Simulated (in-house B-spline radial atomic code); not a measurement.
# Np¹⁹⁺: excited configurations

Wanted: excitation energies of Np¹⁹⁺ as differences of total energies (ΔSCF).

The numbers are computed with in-house B-spline radial atomic code version 1 (non-relativistic Hartree-Fock, average of configuration, point nucleus, basis-set limit), except any that are marked as measured or tabulated.

## 1. The system

```
element       : neptunium (Z = 93)
charge        : +19
electrons     : 74
configuration : [Xe] 4f14 5d6
Hamiltonian   : non-relativistic
nucleus       : point
```

Outer shells as boxes (Hund's rule):

[Xe] 4f14 5d6
```
[Xe] core
4f [↑↓][↑↓][↑↓][↑↓][↑↓][↑↓][↑↓]
5d [↑↓][↑ ][↑ ][↑ ][↑ ]
```

The boxes draw the filling by Hund's rule, which heavy ions in jj coupling don't follow; these runs average over all states of the configuration.

The run's settings:

```ini
Z = 93
electrons = 74.0
configuration = [Xe] 4f14 5d6
hamiltonian = nr
method = hf
spin_polarised = False
```

The reference is known from an earlier run: -26213.949460 hartree in all. Up to eight levels, counted from the top:

```tsv
orbital	occupation	energy (eV)	<r> (bohr)
3d	10	-4214.36	0.1390
4s	2	-1607.08	0.3578
4p	6	-1468.34	0.3571
4d	10	-1211.30	0.3530
4f	14	-855.16	0.3380
5s	2	-637.83	0.7151
5p	6	-577.35	0.7369
5d	6	-474.55	0.7856
```

## 2. Configuration [Kr] 4d9 4f13 5s2 5p6 5d6 6p1 6d1

The run's settings:

```ini
Z = 93
electrons = 74.0
configuration = [Kr] 4d9 4f13 5s2 5p6 5d6 6p1 6d1
hamiltonian = nr
method = hf
spin_polarised = False
```

Main fields of the result record, rounded:

```text
{
  "status": "converged",
  "scf [iteration, energy, orbital gradient]": [
    [1, -26048.7102228, 3.11],
    [2, -26136.7845786, 1.92],
    [3, -26156.8826145, 0.543],
    [4, -26158.6792465, 0.146],
    [5, -26158.8158294, 0.0669],
    [6, -26158.8456476, 0.00169],
    [7, -26158.8456812, 0.00034],
    [8, -26158.8456818, 1.18e-05],
    [9, -26158.8456818, 5.84e-07]
  ],
  "energy [hartree]": {"total": -26158.8456818, "kinetic": 26158.8458613, "nuclear": -60834.1662379, "coulomb": 8930.04182074, "exact_exchange": -413.567125938},
  "orbitals [hartree, bohr; first row names the columns]": [
    ["name", "occ", "eps", "<r>"],
    ["1s", 2.0, -3818.6684, 0.016258],
    ["2s", 2.0, -684.8204, 0.067987],
    ["2p", 6.0, -662.62182, 0.057377],
    ["3s", 2.0, -188.75474, 0.16879],
    ["3p", 6.0, -177.89884, 0.16017],
    ["3d", 10.0, -157.87762, 0.13902],
    ["4s", 2.0, -61.29605, 0.35536],
    ["4p", 6.0, -56.166146, 0.35429],
    ["4d", 9.0, -46.802003, 0.34877],
    ["4f", 13.0, -33.815443, 0.33181],
    ["5s", 2.0, -24.604106, 0.69946],
    ["5p", 6.0, -22.334167, 0.71872],
    ["5d", 6.0, -18.454956, 0.76103],
    ["6p", 1.0, -11.607095, 1.293],
    ["6d", 1.0, -10.025957, 1.4039]
  ],
  "sum_r [bohr^k]": {"-1": 654.1308, "1": 26.46484, "2": 17.01564},
  "energy_minus_base [hartree]": 55.1037782
}
```

Run time: 0.13 s. Hardware: 1 thread, shared host.

energy_minus_base is the energy less that of the reference run.

## 3. The excitation energies

| net move | configuration | energy above the reference (eV) | largest <r> (bohr) |
| --- | --- | --- | --- |
| 4d, 4f → 6d, 6p | [Kr] 4d9 4f13 5s2 5p6 5d6 6p1 6d1 | 1499.45 | 1.40 |

**Reading.** The promotion costs 1499.45 eV. 1 of them lies more than 2 % above the ionisation threshold that Koopmans' theorem gives (474.55 eV), where such states can decay by emitting an electron. Two partly filled shells share a symmetry and can mix in the average, which may lower the energy, for: 4d, 4f → 6d, 6p. These are averages over configurations, without correlation, not spectroscopic levels.
